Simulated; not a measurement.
# Li2TaBr: from a guess to a relaxed structure, part 2 of 3

Where does this trial cell of Li2TaBr go when cell and atoms are let free?

DFT PBE, scalar-relativistic, plane waves, PAW. Earlier steps stand in the parts before.

### Step 4. Rough relaxation on the coarse mesh

Contents of input.yaml:

```yaml
crystal:
  lattice:
    - [3.94233075, 0.0, 0.0]
    - [-1.97116538, 3.41415858, 0.0]
    - [0.0, 0.0, 6.46760482]
  atoms:
    - { symbol: Li, position: [0.33333333, 0.66666667, 0.79016265] }
    - { symbol: Li, position: [0.66666667, 0.33333333, 0.20983735] }
    - { symbol: Ta, position: [0.0, 0.0, 0.5] }
    - { symbol: Br, position: [0.0, 0.0, 0.0] }
basis:
  ecutwfc: 420
kpoints:
  mp_grid: { grid: [6, 6, 4] }
hamiltonian:
  xc: pbe
scf:
  occupations: { method: gaussian, width: 0.1 }
  lower_state_search: "off"
output:
  forces: true
  stress: true
  eigenvalues: true
relax:
  adjacent_minimum: "off"
  f_tol: 0.04
  max_steps: 70
  cell: { stress_tol: 0.4 }
```

The run is started by

```sh
> dft run input.yaml --threads 1 --pin off --max-ram 2048MiB --backend cpu --events-out ev --progress --plain --runs-dir out
```

What it wrote:

```text
Warning: RAYON_NUM_THREADS=1 ignored (pool sized by the plan → 1); use --threads N
Engine: dft, aarch64-unknown-linux-gnu
Pseudopotentials: kind: paw
Pseudopotential: Li, paw, valence charge 3, recommended cutoff 420 eV (normal), Li.paw
Pseudopotential: Ta, paw, valence charge 13, recommended cutoff 420 eV (normal), Ta.paw
Pseudopotential: Br, paw, valence charge 7, recommended cutoff 420 eV (normal), Br.paw
Functional definition: PBE
  parameter kappa = 0.804
  parameter beta = 0.06672455060314922
  exchange = pbe_x(kappa = kappa, mu = beta*pi^2/3)
  correlation = pbe_c(beta = beta)
Crystal: 4 atoms, lattice volume = 87.052 Å³
Basis set: ecut = 420 eV, 1737 PW (Γ), exchange–correlation on 54×54×90 points (8 copies of the dense FFT grid, shifted against one another)
Bands: 17, of which v1, the nominal top of the filled ones, is band 13 counted from 1 (12 counted from 0)
Symmetry: 12 space group operations
Space group: P-3m1 (ITA 164), of the structure as read, at distance tolerance 4.4e-5 Å
k-points: 24 of 144
Non-local potential: Li, projectors of the file, l = 0: 3, l = 1: 2, l = 2: 1
Non-local potential: Ta, projectors of the file, l = 0: 3, l = 1: 2, l = 2: 2, l = 3: 1
Non-local potential: Br, projectors of the file, l = 0: 2, l = 1: 2, l = 2: 2
PAW form: soft (Blöchl's): semilocal exchange-correlation on the pseudo side does not see the compensation charge
PAW one-centre angular grid: Li, 110 points (default); XC on 64 Gauss nodes
PAW one-centre angular grid: Ta, 590 points (default); XC on 64 Gauss nodes
PAW one-centre angular grid: Br, 110 points (default); XC on 64 Gauss nodes
Initial density: superposition of atomic densities (neutral atoms: chi_scale 0, normalization atom), corrected by the library's trained network
Initial wavefunctions: pseudopotential atomic-orbital guess
Functional: x = pbe(κ = 0.804, μ = 0.2195149727645171), c = pbe(β = 0.06672455060314922)
SCF iter   1: F=—  HF=-13122.945835 eV  |F-HF|=—  |Δ(HF+E_count)|=         —  Δρ=6.90e-3  dr2=4.35e-2  ethr=1.77e-3  ⟨swp⟩=5.8  Hψ=2069  notcnv=0
preconditioner: auto → Kerker (q_TF=auto, 2.231 Å⁻¹)  [metal: Δε(μ)=0.021 eV  Ē_g=4.532 eV  σ=0.100 eV  W_gap=0.12  n_scr=22 (ndim 8)  ℏωp=13.8 eV  f_vac=0.000  D(μ)=4.75/eV (n_scr^D=36)]
SCF iter   2: F=—  HF=-13122.941688 eV  |F-HF|=—  |Δ(HF+E_count)|=   4.15e-3  Δρ=3.92e-3  dr2=1.22e-2  ethr=1.67e-4  ⟨swp⟩=1.2  Hψ=604  notcnv=0
SCF iter   3: F=—  HF=-13122.940960 eV  |F-HF|=—  |Δ(HF+E_count)|=   7.29e-4  Δρ=8.65e-4  dr2=1.53e-3  ethr=4.70e-5  ⟨swp⟩=1.3  Hψ=421  notcnv=0
SCF iter   4: F=—  HF=-13122.940735 eV  |F-HF|=—  |Δ(HF+E_count)|=   2.24e-4  Δρ=2.81e-4  dr2=2.03e-4  ethr=5.89e-6  ⟨swp⟩=1.9  Hψ=453  notcnv=0
SCF iter   5: F=—  HF=-13122.940687 eV  |F-HF|=—  |Δ(HF+E_count)|=   4.89e-5  Δρ=1.24e-4  dr2=5.19e-5  ethr=7.81e-7  ⟨swp⟩=2.3  Hψ=538  notcnv=0
SCF iter   6: F=—  HF=-13122.940685 eV  |F-HF|=—  |Δ(HF+E_count)|=   1.10e-6  Δρ=5.54e-5  dr2=4.89e-6  ethr=2.00e-7  ⟨swp⟩=2.0  Hψ=507  notcnv=0
SCF iter   7: F=—  HF=-13122.940686 eV  |F-HF|=—  |Δ(HF+E_count)|=   6.92e-7  Δρ=1.37e-5  dr2=2.02e-7  ethr=1.88e-8  ⟨swp⟩=2.5  Hψ=588  notcnv=0
SCF iter   8: F=-13122.940686 eV  HF=-13122.940686 eV  |F-HF|=2.16e-9  |Δ(HF+E_count)|=   6.32e-8  Δρ=2.98e-6  dr2=9.22e-9  ethr=3.85e-10  ⟨swp⟩=5.9  Hψ=1695  notcnv=0
SCF 1 converged in 8 iterations: F = -13122.940686 eV  dr2 = 9.22e-9
relax step   1: F+E_penalty+E_count = -13122.94068616 eV  Δ(F+E_penalty+E_count) = +0.000e0 eV  max|allowed force component| = 1.223e-1 eV/Å  Δτ_max = 0.0000 Å  P = -6.307 GPa  Ω = 87.052 Å³  (8 SCF iters, dr2 threshold 1.00e-7 eV, accepted)
Crystal: 4 atoms, lattice volume = 79.460 Å³
Basis set: ecut = 420 eV, 1581 PW (Γ), exchange–correlation on 54×54×90 points (8 copies of the dense FFT grid, shifted against one another)
Initial density: handed on by an earlier stage of this run
Initial wavefunctions: those handed on with the density
iter 1 solved again at ethr=2.32e-4 eV; its pass at ethr=3.10e-3 eV (dr2=6.03e-2 eV) is discarded
SCF iter   1: F=—  HF=-13123.473641 eV  |F-HF|=—  |Δ(HF+E_count)|=         —  Δρ=5.32e-3  dr2=6.03e-2  ethr=2.32e-4  ⟨swp⟩=1.0  Hψ=2673  notcnv=0
preconditioner: auto → Kerker (q_TF=auto, 2.265 Å⁻¹)  [metal: Δε(μ)=0.020 eV  Ē_g=4.792 eV  σ=0.100 eV  W_gap=0.11  n_scr=22 (ndim 8)  ℏωp=14.4 eV  f_vac=0.000  D(μ)=4.29/eV (n_scr^D=36)]
SCF iter   2: F=—  HF=-13123.463753 eV  |F-HF|=—  |Δ(HF+E_count)|=   9.89e-3  Δρ=2.85e-3  dr2=2.48e-2  ethr=2.32e-4  ⟨swp⟩=1.0  Hψ=408  notcnv=0
SCF iter   3: F=—  HF=-13123.458086 eV  |F-HF|=—  |Δ(HF+E_count)|=   5.67e-3  Δρ=1.03e-3  dr2=4.31e-3  ethr=9.56e-5  ⟨swp⟩=1.5  Hψ=449  notcnv=0
SCF iter   4: F=—  HF=-13123.456790 eV  |F-HF|=—  |Δ(HF+E_count)|=   1.30e-3  Δρ=4.20e-4  dr2=6.37e-4  ethr=1.66e-5  ⟨swp⟩=2.0  Hψ=525  notcnv=0
SCF iter   5: F=—  HF=-13123.456646 eV  |F-HF|=—  |Δ(HF+E_count)|=   1.44e-4  Δρ=1.97e-4  dr2=5.37e-5  ethr=2.45e-6  ⟨swp⟩=1.9  Hψ=571  notcnv=0
SCF iter   6: F=—  HF=-13123.456639 eV  |F-HF|=—  |Δ(HF+E_count)|=   6.56e-6  Δρ=5.81e-5  dr2=3.28e-6  ethr=2.07e-7  ⟨swp⟩=2.6  Hψ=759  notcnv=0
SCF iter   7: F=-13123.456640 eV  HF=-13123.456640 eV  |F-HF|=8.01e-9  |Δ(HF+E_count)|=   8.57e-7  Δρ=1.21e-5  dr2=1.85e-7  ethr=1.54e-9  ⟨swp⟩=4.7  Hψ=2046  notcnv=0
SCF 2 converged in 7 iterations: F = -13123.456640 eV  dr2 = 1.85e-7
relax step   2: F+E_penalty+E_count = -13123.45664034 eV  Δ(F+E_penalty+E_count) = -5.160e-1 eV  max|allowed force component| = 2.389e-1 eV/Å  Δτ_max = 0.0091 Å  P = -4.703 GPa  Ω = 79.460 Å³  energy of the carried Pulay correction = +6.455e-4 eV  (7 SCF iters, dr2 threshold 4.00e-7 eV, accepted)
Crystal: 4 atoms, lattice volume = 73.720 Å³
Basis set: ecut = 420 eV, 1445 PW (Γ), exchange–correlation on 54×54×90 points (8 copies of the dense FFT grid, shifted against one another)
iter 1 solved again at ethr=1.09e-4 eV; its pass at ethr=3.10e-3 eV (dr2=2.83e-2 eV) is discarded
SCF iter   1: F=—  HF=-13123.997370 eV  |F-HF|=—  |Δ(HF+E_count)|=         —  Δρ=5.85e-3  dr2=2.80e-2  ethr=1.09e-4  ⟨swp⟩=1.3  Hψ=2809  notcnv=0
preconditioner: auto → Kerker (q_TF=auto, 2.293 Å⁻¹)  [metal: Δε(μ)=0.032 eV  Ē_g=5.197 eV  σ=0.100 eV  W_gap=0.18  n_scr=22 (ndim 8)  ℏωp=15.0 eV  f_vac=0.000  D(μ)=2.96/eV (n_scr^D=22)]
SCF iter   2: F=—  HF=-13123.991263 eV  |F-HF|=—  |Δ(HF+E_count)|=   6.11e-3  Δρ=2.96e-3  dr2=6.16e-3  ethr=1.08e-4  ⟨swp⟩=1.9  Hψ=447  notcnv=0
SCF iter   3: F=—  HF=-13123.990328 eV  |F-HF|=—  |Δ(HF+E_count)|=   9.35e-4  Δρ=7.16e-4  dr2=5.59e-4  ethr=2.37e-5  ⟨swp⟩=2.0  Hψ=461  notcnv=0
SCF iter   4: F=—  HF=-13123.990329 eV  |F-HF|=—  |Δ(HF+E_count)|=   9.03e-7  Δρ=1.70e-4  dr2=1.25e-4  ethr=2.15e-6  ⟨swp⟩=2.1  Hψ=521  notcnv=0
SCF iter   5: F=—  HF=-13123.990305 eV  |F-HF|=—  |Δ(HF+E_count)|=   2.38e-5  Δρ=7.73e-5  dr2=2.45e-5  ethr=4.83e-7  ⟨swp⟩=1.8  Hψ=459  notcnv=0
SCF iter   6: F=—  HF=-13123.990298 eV  |F-HF|=—  |Δ(HF+E_count)|=   6.93e-6  Δρ=2.72e-5  dr2=1.10e-6  ethr=9.41e-8  ⟨swp⟩=2.2  Hψ=549  notcnv=0
SCF iter   7: F=-13123.990298 eV  HF=-13123.990298 eV  |F-HF|=1.48e-8  |Δ(HF+E_count)|=   7.82e-9  Δρ=6.55e-6  dr2=4.13e-8  ethr=1.54e-9  ⟨swp⟩=6.2  Hψ=1953  notcnv=0
SCF 3 converged in 7 iterations: F = -13123.990298 eV  dr2 = 4.13e-8
relax step   3: F+E_penalty+E_count = -13123.99029817 eV  Δ(F+E_penalty+E_count) = -5.337e-1 eV  max|allowed force component| = 2.607e-2 eV/Å  Δτ_max = 0.0533 Å  P = -2.523 GPa  Ω = 73.720 Å³  energy of the carried Pulay correction = +1.174e-3 eV  (7 SCF iters, dr2 threshold 4.00e-7 eV, accepted)
[... from here on, the SCF cycles and remarks between the steps are left out ...]
relax step   4: F+E_penalty+E_count = -13124.42796245 eV  Δ(F+E_penalty+E_count) = -4.377e-1 eV  max|allowed force component| = 6.441e-2 eV/Å  Δτ_max = 0.0163 Å  P = +0.373 GPa  Ω = 69.874 Å³  energy of the carried Pulay correction = +1.550e-3 eV  (7 SCF iters, dr2 threshold 4.00e-7 eV, accepted)
relax step   5: F+E_penalty+E_count = -13124.69563803 eV  Δ(F+E_penalty+E_count) = -2.677e-1 eV  max|allowed force component| = 7.176e-3 eV/Å  Δτ_max = 0.0067 Å  P = +1.753 GPa  Ω = 68.981 Å³  energy of the carried Pulay correction = +1.640e-3 eV  (7 SCF iters, dr2 threshold 4.00e-7 eV, accepted)
relax step   6: F+E_penalty+E_count = -13124.90374277 eV  Δ(F+E_penalty+E_count) = -2.081e-1 eV  max|allowed force component| = 4.900e-2 eV/Å  Δτ_max = 0.0088 Å  P = +1.925 GPa  Ω = 69.379 Å³  energy of the carried Pulay correction = +1.600e-3 eV  (7 SCF iters, dr2 threshold 4.00e-7 eV, accepted)
relax step   7: F+E_penalty+E_count = -13125.05942944 eV  Δ(F+E_penalty+E_count) = -1.557e-1 eV  max|allowed force component| = 1.055e-1 eV/Å  Δτ_max = 0.0221 Å  P = +1.743 GPa  Ω = 70.224 Å³  energy of the carried Pulay correction = +1.515e-3 eV  (6 SCF iters, dr2 threshold 4.00e-7 eV, accepted)
relax step   8: F+E_penalty+E_count = -13125.13584332 eV  Δ(F+E_penalty+E_count) = -7.641e-2 eV  max|allowed force component| = 2.371e-1 eV/Å  Δτ_max = 0.0510 Å  P = +1.516 GPa  Ω = 70.785 Å³  energy of the carried Pulay correction = +1.459e-3 eV  (6 SCF iters, dr2 threshold 4.00e-7 eV, accepted)
relax step   9: F+E_penalty+E_count = -13125.16362160 eV  Δ(F+E_penalty+E_count) = -2.778e-2 eV  max|allowed force component| = 3.494e-2 eV/Å  Δτ_max = 0.0456 Å  P = -0.361 GPa  Ω = 73.421 Å³  energy of the carried Pulay correction = +1.203e-3 eV  (6 SCF iters, dr2 threshold 4.00e-7 eV, accepted)
relax step  10: F+E_penalty+E_count = -13125.16528933 eV  Δ(F+E_penalty+E_count) = -1.668e-3 eV  max|allowed force component| = 5.569e-3 eV/Å  Δτ_max = 0.0069 Å  P = +0.044 GPa  Ω = 72.849 Å³  energy of the carried Pulay correction = +1.258e-3 eV  (6 SCF iters, dr2 threshold 4.00e-7 eV, accepted)
relax step  11: F+E_penalty+E_count = -13125.19693534 eV  Δ(F+E_penalty+E_count) = -3.165e-2 eV  max|allowed force component| = 5.093e-3 eV/Å  Δτ_max = 0.0000 Å  P = +0.557 GPa  Ω = 72.849 Å³  stress off target by 1.48e0 GPa  SCF on the basis re-selected at this cell (its energy is not comparable with the rows above)  (6 SCF iters)
relax step  12: F+E_penalty+E_count = -13125.20186765 eV  Δ(F+E_penalty+E_count) = -4.932e-3 eV  max|allowed force component| = 1.729e-3 eV/Å  Δτ_max = 0.0009 Å  P = +0.128 GPa  Ω = 73.606 Å³  energy of the carried Pulay correction = -8.809e-5 eV  (6 SCF iters, dr2 threshold 4.00e-7 eV, accepted)
iter 1 solved again at ethr=3.14e-8 eV; its pass at ethr=3.10e-3 eV (dr2=8.17e-6 eV) is discarded
SCF iter   1: F=—  HF=-13125.201912 eV  |F-HF|=—  |Δ(HF+E_count)|=         —  Δρ=7.98e-5  dr2=1.16e-7  ethr=3.14e-8  ⟨swp⟩=4.3  Hψ=3511  notcnv=0
preconditioner: auto → none  [insulator: Δε(μ)=0.196 eV  Ē_g=6.630 eV  σ=0.100 eV  W_gap=0.83  n_scr=6 (ndim 8)  ℏωp=16.2 eV  f_vac=0.000  D(μ)=1.35/eV (n_scr^D=4)  ε∞_Penn≈6.9]
SCF iter   2: F=—  HF=-13125.201965 eV  |F-HF|=—  |Δ(HF+E_count)|=   5.29e-5  Δρ=3.99e-5  dr2=2.85e-8  ethr=4.45e-10  ⟨swp⟩=2.0  Hψ=693  notcnv=0
iter 3 did not close the SCF: its close was put off for the readings that it lacked (scf_convergence_deferred on its scf_iter line)
SCF iter   3: F=-13125.201976 eV  HF=-13125.201976 eV  |F-HF|=4.80e-9  |Δ(HF+E_count)|=   1.17e-5  Δρ=1.23e-6  dr2=7.42e-10  ethr=1.10e-10  ⟨swp⟩=2.2  Hψ=587  notcnv=0
iter 4 did not close the SCF: its close was put off for the readings that it lacked (scf_convergence_deferred on its scf_iter line)
SCF iter   4: F=-13125.201976 eV  HF=-13125.201976 eV  |F-HF|=1.00e-10  |Δ(HF+E_count)|=   4.93e-9  Δρ=2.50e-7  dr2=3.83e-11  ethr=2.85e-12  ⟨swp⟩=2.3  Hψ=562  notcnv=0
iter 5 did not close the SCF: its close was put off for the readings that it lacked (scf_convergence_deferred on its scf_iter line)
SCF iter   5: F=-13125.201976 eV  HF=-13125.201976 eV  |F-HF|=7.28e-12  |Δ(HF+E_count)|=  1.07e-10  Δρ=1.27e-7  dr2=5.92e-12  ethr=1.00e-12  ⟨swp⟩=1.0  Hψ=409  notcnv=0
iter 6 did not close the SCF: its close was put off for the readings that it lacked (scf_convergence_deferred on its scf_iter line)
SCF iter   6: F=-13125.201976 eV  HF=-13125.201976 eV  |F-HF|=7.28e-12  |Δ(HF+E_count)|=  7.28e-12  Δρ=1.27e-8  dr2=1.13e-13  ethr=1.00e-12  ⟨swp⟩=1.0  Hψ=408  notcnv=0
SCF iter   7: F=-13125.201976 eV  HF=-13125.201976 eV  |F-HF|=1.82e-12  |Δ(HF+E_count)|=  9.09e-12  Δρ=5.24e-9  dr2=1.58e-14  ethr=1.00e-12  ⟨swp⟩=1.6  Hψ=931  notcnv=0
SCF 13 converged in 7 iterations: F = -13125.201976 eV  dr2 = 1.58e-14
relax step  13: F+E_penalty+E_count = -13125.20197620 eV  Δ(F+E_penalty+E_count) = -1.085e-4 eV  max|allowed force component| = 1.715e-3 eV/Å  Δτ_max = 0.0000 Å  P = +0.128 GPa  Ω = 73.606 Å³  stress off target by 3.41e-1 GPa  SCF on the basis re-selected at this cell (its energy is not comparable with the rows above)  (7 SCF iters)
basis re-selected at this cell: Δ(F+E_penalty+E_count) = -1.085e-4 eV, ΔP = +0.001 GPa vs the last step (what re-selecting the basis moved, of the pressure what is left beyond the Pulay correction that the steps carried, after the strain that the cell walked since its last selection, with what the two solves' SCF thresholds leave and, on support functions, any second-order correction that the steps lacked; it is no measure of the basis error at this ecutwfc). This SCF's stress stands 3.41e-1 GPa from its target on what of the cell is left free (relax.cell.stress_tol is 4.00e-1 GPa) and its largest allowed force component is 1.72e-3 eV/Å (relax.f_tol is 4.00e-2 eV/Å): within both
SCF converged after 7 iterations
Free energy (F): -13125.201976 eV
Harris-Foulkes:  -13125.201976 eV  (|F-HF|=1.82e-12)
Internal energy: -13125.195235 eV  (E = F + TS)
E sigma→0 (E₀):  -13125.198606 eV
Entropy (-TS):   -0.006741 eV (-1.685 meV/atom)
Fermi energy:    7.422458 eV
--- Per-component energies (eV) ---
  E_band       = -393.880026
  E_kinetic    = 540.661545
  E_local      = -1457.489619  (includes V_loc(G=0)·N_el)
  E_nonlocal   = 18.017116
  E_hartree    = 493.291166
  E_xc         = -503.243573
  E_vxc        = -333.658862  (∫ρ·V_xc dr)
  E_paw        = -10683.968394  (= ΣΔE_a)
  E_vpaw       = -147.992710  (= ΣTr[D̂ρ^β])
  E_aug_tail   = 0.000169  (compensation charges beyond the density's cutoff)
  E_ewald      = -1532.463645
  E_smearing   = -0.006741  (= −TS)
  E_closure    = -0.000000  (closes the sum)
  Σ components = -13125.201976   (vs F -13125.201976, Δ=0.00e0)
--- Forces (eV/Å), atoms counted from 1 ---
  atom   1  Li     0.00000000    -0.00000000    -0.00171518
  atom   2  Li    -0.00000000     0.00000000     0.00171518
  atom   3  Ta     0.00000000    -0.00000000     0.00000000
  atom   4  Br    -0.00000000    -0.00000000     0.00000000
  max |Σ_I F_I| component: 2.31e-18 eV/Å
--- Stress (GPa, compression-positive) ---
        0.022048       0.000000       0.000000
        0.000000       0.022048      -0.000000
        0.000000      -0.000000       0.341332
  P = ⅓ Tr σ = 0.1285 GPa (1.285 kbar)
--- Band table (eV; the first three rows and the last of 24) ---
  k-point 0: bands = ["-60.6455", "-38.3314", "-38.3306", "-27.2283", "-26.7320", "-26.7320", "-9.1220", "1.8957", "1.9840", "6.2549", "6.9589", "7.2901", "7.2901", "8.4678", "8.4678", "10.5752", "10.5752"]
  k-point 1: bands = ["-60.6455", "-38.3315", "-38.3305", "-27.2284", "-26.7320", "-26.7320", "-9.1220", "1.6356", "2.3008", "6.2399", "6.8157", "7.2897", "7.2897", "8.4678", "8.4678", "10.5771", "10.5771"]
  k-point 2: bands = ["-60.6456", "-38.3315", "-38.3305", "-27.2284", "-26.7320", "-26.7320", "-9.1219", "1.5235", "2.4731", "6.2160", "6.6854", "7.2893", "7.2893", "8.4679", "8.4679", "10.5790", "10.5790"]
  k-point 23: bands = ["-60.6145", "-38.3199", "-38.3199", "-27.1616", "-27.0408", "-27.0408", "-7.2870", "2.3845", "2.3845", "3.6810", "7.1031", "7.1031", "7.2649", "7.2649", "8.3557", "11.0934", "11.4847"]
--- Relaxed structure (11 steps of the walk, 11 accepted, 2 SCFs on fresh bases) ---
  F+E_penalty+E_count = -13125.20197620 eV   max|allowed force component| = 1.715e-3 eV/Å   (the final SCF, on the basis selected at the relaxed cell)
  cell:  # Å, volume = 73.6062 Å³
    - [3.141837779473462, 2.3005944818433004e-9, 4.685842279695894e-33]
    - [-1.5709188917291041, 2.7209113304434114, -1.620294223655125e-17]
    - [2.2475538564448044e-26, -3.0694012846094496e-17, 8.610257695585744]
  atoms:
    - { symbol: Li, position: [0.3333333333333333, 0.6666666666666666, 0.7986322673249161] }
    - { symbol: Li, position: [0.6666666666666667, 0.33333333333333326, 0.20136773267508412] }
    - { symbol: Ta, position: [7.703719777548943e-34, 7.703719777548943e-34, 0.5000000000000001] }
    - { symbol: Br, position: [-8.775371241982361e-34, -5.7218047466551106e-34, 2.975535626745004e-19] }
```

Wall time 36 s (1 thread of Arm Neoverse V1, shared host); peak memory 0.36 GiB.

Step by step:

```
step  E - E(step 1) (eV/cell)  largest force component (eV/Å)  pressure (GPa)  volume (Å³)
   1                   0.0000                          0.1223           -6.31        87.05
   2                  -0.5160                          0.2389           -4.70        79.46
   3                  -1.0496                          0.0261           -2.52        73.72
   4                  -1.4873                          0.0644            0.37        69.87
   5                  -1.7550                          0.0072            1.75        68.98
   6                  -1.9631                          0.0490            1.92        69.38
   7                  -2.1187                          0.1055            1.74        70.22
   8                  -2.1952                          0.2371            1.52        70.79
   9                  -2.2229                          0.0349           -0.36        73.42
  10                  -2.2246                          0.0056            0.04        72.85
  11                  -2.2562                          0.0051            0.56        72.85
  12                  -2.2612                          0.0017            0.13        73.61
  13                  -2.2613                          0.0017            0.13        73.61
```

Step 1 is the start. Steps 11, 13 each repeat the geometry before them on a plane-wave basis chosen anew, so the energy can jump there without any move.

|  | before | after | change |
| --- | --- | --- | --- |
| a (Å) | 3.942 | 3.142 | -20.3 % |
| b (Å) | 3.942 | 3.142 | -20.3 % |
| c (Å) | 6.468 | 8.610 | +33.1 % |
| volume (Å³/atom) | 21.76 | 18.40 | -15.4 % |
| shortest distance (Å) | 2.650 | 2.509 | -5.3 % |
| space group (0.01 Å) | P-3m1 | P-3m1 | same |

Forces and stress were held to the start's 12 operations: a distortion of lower symmetry was not tested.

### Step 5. Spin check on a coarse mesh

Contents of input.yaml:

```yaml
crystal:
  lattice:
    - [3.1418377795, 0.0, 0.0]
    - [-1.5709188897, 2.7209113316, 0.0]
    - [0.0, 0.0, 8.6102576956]
  atoms:
    - { symbol: Li, position: [0.3333333333, 0.6666666667, 0.7986322673] }
    - { symbol: Li, position: [0.6666666667, 0.3333333333, 0.2013677327] }
    - { symbol: Ta, position: [0.0, 0.0, 0.5], spin: 1.0 }
    - { symbol: Br, position: [0.0, 0.0, 0.0] }
basis:
  ecutwfc: 420
kpoints:
  mp_grid: { grid: [6, 6, 2] }
hamiltonian:
  xc: pbe
scf:
  occupations: { method: gaussian, width: 0.1 }
  lower_state_search: "off"
output:
  forces: true
  stress: true
  eigenvalues: true
  populations: true
magnetization:
  spin_polarized: true
```

The run is started by

```sh
> dft run input.yaml --threads 1 --pin off --max-ram 2048MiB --backend cpu --events-out ev --progress --plain --runs-dir out
```

What it wrote, cut to the lines that bear on the results:

```text
[...]
SCF converged after 22 iterations
Magnetization: 0.0000 μB (13.0000 up, 13.0000 down)
Absolute magnetization: 0.0000 μB (∫|ρ↑−ρ↓|, with the PAW one-centre terms)
Spin contamination: 0.0000 ħ² per cell (⟨S²⟩ above its minimum at these occupations)
[...]
  k-point 0 ↑: bands = ["-60.6263", "-38.3297", "-38.3288", "-27.1996", "-26.7202", "-26.7202", "-9.1308", "1.8915", "1.9846", "6.2641", "6.9610", "7.2810", "7.2810", "8.4711", "8.4711", "10.5906", "10.5906", "12.2465"]
[...]
--- Löwdin populations: 4 sites ---
  site symbol       q [e]    m [muB]
     0     Li      2.5478     0.0000
     1     Li      2.5478     0.0000
     2     Ta     13.0063     0.0000
     3     Br      7.5643     0.0000
  spilling = 0.012839 (of n_electrons = 26.000000)
```

Wall time 6.2 s (1 thread of Arm Neoverse V1, shared host); peak memory 0.33 GiB.

Site by site:

| atom | Löwdin electrons |
| --- | --- |
| Li1 | 2.55 |
| Li2 | 2.55 |
| Ta3 | 13.01 |
| Br4 | 7.56 |

The Löwdin counts miss 0.33 of the 26 electrons, which the atomic orbitals do not span, so they are no charges.

The same cell is solved with trial moments on Ta. The largest site moment that stays is 0.00 μB and the cell's total 0.00 μB. The workflow keeps spin only above 0.25 μB on a site, so the next run goes without spin.

(Part 2 of 3 ends here.)
